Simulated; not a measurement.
# AlN: a trial structure relaxed

Where does this guess for AlN go when cell and atoms are let free?

Computed with an electronic-structure code (DFT PBE, scalar-relativistic, plane waves, PAW, unless a step's input says otherwise).

## (1) The starting structure

Symmetry: Pnma, No. 62, orthorhombic system. Conventional cell: a = 10.536 Å, b = 2.984 Å, c = 4.680 Å, α = 90.00°, β = 90.00°, γ = 90.00°. Al (site symmetry m) has 4 N at 1.74 to 2.08 Å as nearest neighbours. Around Al (site symmetry m) lie 4 N at 1.75 to 1.95 Å. Around N (site symmetry m) lie 4 Al at 1.74 to 2.08 Å. N (site symmetry m) has 4 Al at 1.75 to 1.95 Å as nearest neighbours.

Coordinates:

```cif
data_structure
_symmetry_space_group_name_H-M 'P 1'
_symmetry_Int_Tables_number 1
_cell_length_a 10.5359
_cell_length_b 2.9838
_cell_length_c 4.6798
_cell_angle_alpha 90.000
_cell_angle_beta 90.000
_cell_angle_gamma 90.000
_cell_volume 147.12
loop_
_atom_site_label
_atom_site_type_symbol
_atom_site_fract_x
_atom_site_fract_y
_atom_site_fract_z
_atom_site_occupancy
Al1 Al 0.04240 0.25000 0.22240 1
Al2 Al 0.45760 0.75000 0.72240 1
Al3 Al 0.20840 0.25000 0.79130 1
Al4 Al 0.29160 0.75000 0.29130 1
Al5 Al 0.54240 0.25000 0.27760 1
Al6 Al 0.95760 0.75000 0.77760 1
Al7 Al 0.70840 0.25000 0.70870 1
Al8 Al 0.79160 0.75000 0.20870 1
N1 N 0.04240 0.25000 0.77760 1
N2 N 0.45760 0.75000 0.27760 1
N3 N 0.20840 0.25000 0.20870 1
N4 N 0.29160 0.75000 0.70870 1
N5 N 0.54240 0.25000 0.72240 1
N6 N 0.95760 0.75000 0.22240 1
N7 N 0.70840 0.25000 0.29130 1
N8 N 0.79160 0.75000 0.79130 1
```

A structure generator made this guess: 4-connected net, two elements alternating (Pnma, No. 62). Its size is a rough estimate.

## (2) A first look at the guess

input.yaml reads:

```yaml
crystal:
  lattice:
    - [10.53589527, 0.0, 0.0]
    - [0.0, 2.98379961, 0.0]
    - [0.0, 0.0, 4.67984473]
  atoms:
    - { symbol: Al, position: [0.0424, 0.25, 0.22240001] }
    - { symbol: Al, position: [0.4576, 0.75, 0.72240001] }
    - { symbol: Al, position: [0.2084, 0.25, 0.7913] }
    - { symbol: Al, position: [0.2916, 0.75, 0.2913] }
    - { symbol: Al, position: [0.5424, 0.25, 0.27759999] }
    - { symbol: Al, position: [0.9576, 0.75, 0.77759999] }
    - { symbol: Al, position: [0.7084, 0.25, 0.7087] }
    - { symbol: Al, position: [0.7916, 0.75, 0.2087] }
    - { symbol: "N", position: [0.0424, 0.25, 0.77759999] }
    - { symbol: "N", position: [0.4576, 0.75, 0.27759999] }
    - { symbol: "N", position: [0.2084, 0.25, 0.2087] }
    - { symbol: "N", position: [0.2916, 0.75, 0.7087] }
    - { symbol: "N", position: [0.5424, 0.25, 0.72240001] }
    - { symbol: "N", position: [0.9576, 0.75, 0.22240001] }
    - { symbol: "N", position: [0.7084, 0.25, 0.2913] }
    - { symbol: "N", position: [0.7916, 0.75, 0.7913] }
basis:
  ecutwfc: 420
kpoints:
  mp_grid: { grid: [2, 6, 4] }
hamiltonian:
  xc: pbe
scf:
  occupations: { method: gaussian, width: 0.1 }
  lower_state_search: "off"
output:
  forces: true
  stress: true
  eigenvalues: true
```

Command:

```sh
$ dft run input.yaml --threads 1 --pin off --max-ram 2560MiB --backend cpu --events-out ev --progress --plain --runs-dir out
```

Further runs follow: rough relaxation on the coarse mesh; final relaxation.

Q: Predict the outcome of this session. Wanted: conventional cell; volume; energy over the elements; gap on the mesh.

The runs gave:

| quantity | value |
| --- | --- |
| symmetry at the end (tolerance 0.02 Å) | space group Pnma (No. 62) |
| conventional cell | a = 10.888 Å, b = 3.173 Å, c = 5.071 Å, α = 90.00°, β = 90.00°, γ = 90.00° |
| volume | 10.95 Å³/atom |
| energy over the elements (uncorrected; H, N, O, F and Cl as molecules) | -1.30 eV/atom |
| gap on the mesh | 3.59 eV |

**Reading.** The space group Pnma (No. 62) is kept, and the volume per atom grows by 19.1 %. It lies below the elements, which doesn't yet make it stable against other structures or compounds. Symmetry constrained the relaxation, so the end can be a saddle point.

Wall times with 16 atoms in the input, where recorded: PBE single point, 20 s; PBE cell relaxation (2 runs), 3 to 4.2 min each. They ran on one thread of Intel Xeon at 2.5 GHz (Skylake/Cascade Lake). The times give a sense of scale, and aren't a controlled comparison. The hosts were shared, so the times are rough. The program was a development build.
